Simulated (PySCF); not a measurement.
# EuH3(NH3): how tightly the ligands are held

What does it cost to pull a ligand from EuH3(NH3)? The structure is generated, not taken from experiment.

Computed with PySCF 2.14.0. Level: PBE0, Eu lcecp-1-SVP with ECP52, H def2-SVP, N def2-SVP; scalar-relativistic core potentials, no spin–orbit coupling.

1 further run of the same task is left out (for a known fault of the program).

## Step 1: Starting geometry

8 atoms, charge 0, spin multiplicity 1.

Bond lengths: Eu1–H2 2.067 Å, Eu1–H3 2.067 Å, Eu1–H4 2.067 Å, Eu1–N5 2.538 Å, N5–H6 1.023 Å, N5–H7 1.023 Å, N5–H8 1.023 Å. Angles: H2–Eu1–H3 118.6°, H2–Eu1–H4 118.6°, H2–Eu1–N5 97.0°, H3–Eu1–H4 118.6°, H3–Eu1–N5 97.0°, H4–Eu1–N5 97.0°, Eu1–N5–H6 112.4°, Eu1–N5–H7 112.4°, Eu1–N5–H8 112.4°, H6–N5–H7 106.4°, H6–N5–H8 106.4°, H7–N5–H8 106.4°.

Coordinates:

| atom | x (Å) | y (Å) | z (Å) |
| --- | --- | --- | --- |
| Eu1 | 0.2437 | -0.2437 | 0.2437 |
| H2 | 1.2261 | 1.2873 | 1.2261 |
| H3 | -1.2873 | -1.2261 | 1.2261 |
| H4 | 1.2261 | -1.2261 | -1.2873 |
| N5 | -1.2216 | 1.2216 | -1.2216 |
| H6 | -1.8325 | 1.8325 | -0.6746 |
| H7 | -0.6746 | 1.8325 | -1.8325 |
| H8 | -1.8325 | 0.6746 | -1.8325 |

Formal oxidation states: Eu +3. Each metal's 6 4f electrons lie in its core potential, so multiplicities, spins and levels count the valence alone. An earlier session relaxed this geometry at PBE0, Eu lcecp-1-SVP with ECP52, H def2-SVP, N def2-SVP (singlet, point group C3v).

## Step 2: H taken off

The ligand (atom 2) keeps its formal charge and a closed shell where it can; ligand and rest are solved at the complex's geometry, in vacuum, with the settings of the relaxation.

| part | charge | state | energy (Eh) |
| --- | --- | --- | --- |
| complex | 0 | singlet | -93.498217 |
| ligand | -1 | singlet | -0.480007 |
| rest | 1 | singlet | -92.692918 |

Wall time 0.9 s (2 threads of Arm Neoverse V1, shared host).

## Step 3: Rigid scan of H

Atom 2 moves along the line from atom 1; the distance is to the donor, the donors' midpoint or the ring centre. Each point starts from the density of the one before.

| distance (Å) | energy from the relaxed point (eV) |
| --- | --- |
| 1.77 | 0.438 |
| 1.87 | 0.174 |
| 1.97 | 0.039 |
| 2.07 | 0.000 |
| 2.17 | 0.031 |
| 2.27 | 0.114 |
| 2.47 | 0.375 |
| 2.77 | 0.878 |
| 3.17 | 1.573 |
| 3.67 | 2.351 |

It took 7.5 s on 2 threads of Arm Neoverse V1, shared host.

## Step 4: NH3 taken off

The ligand (atoms 5, 6, 7, 8) keeps its formal charge and a closed shell where it can; ligand and rest are solved at the complex's geometry, in vacuum, with the settings of the relaxation.

| part | charge | state | energy (Eh) |
| --- | --- | --- | --- |
| complex | 0 | singlet | -93.498217 |
| ligand | 0 | singlet | -56.440679 |
| rest | 0 | singlet | -37.002686 |

It took 0.4 s on 2 threads of Arm Neoverse V1, shared host.

## Step 5: Rigid scan of NH3

Atoms 5, 6, 7, 8 move together along the line from atom 1; the distance is to the donor, the donors' midpoint or the ring centre. Each point starts from the density of the one before.

| distance (Å) | energy from the relaxed point (eV) |
| --- | --- |
| 2.24 | 0.330 |
| 2.34 | 0.126 |
| 2.44 | 0.027 |
| 2.54 | 0.000 |
| 2.64 | 0.020 |
| 2.74 | 0.071 |
| 2.94 | 0.221 |
| 3.24 | 0.472 |
| 3.64 | 0.759 |
| 4.14 | 1.010 |

Run time: 7.4 s. Hardware: 2 threads of Arm Neoverse V1, shared host.

## Step 6: What came out

| quantity | value |
| --- | --- |
| taking off H | 8.85 eV |
| stiffness of the H contact | 7.0 eV/Å² |
| taking off NH3 | 1.49 eV |
| stiffness of the NH3 contact | 4.8 eV/Å² |

Taking off H as a fragment of charge -1 costs 8.85 eV, much of it the attraction of the two charges. Near 2.07 Å the H contact has a stiffness of about 7.0 eV/Å², and the energy stands 2.35 eV higher at 3.67 Å. Taking off NH3 as a fragment of charge +0 costs 1.49 eV. Near 2.54 Å the NH3 contact has a stiffness of about 4.8 eV/Å², and the energy stands 1.01 eV higher at 4.14 Å. The free anion is solved without diffuse functions, no counterpoise correction is made, and the parts aren't relaxed; each of these makes the binding look larger. These are double-zeta-type bases without diffuse functions. Spin–orbit coupling is left out.
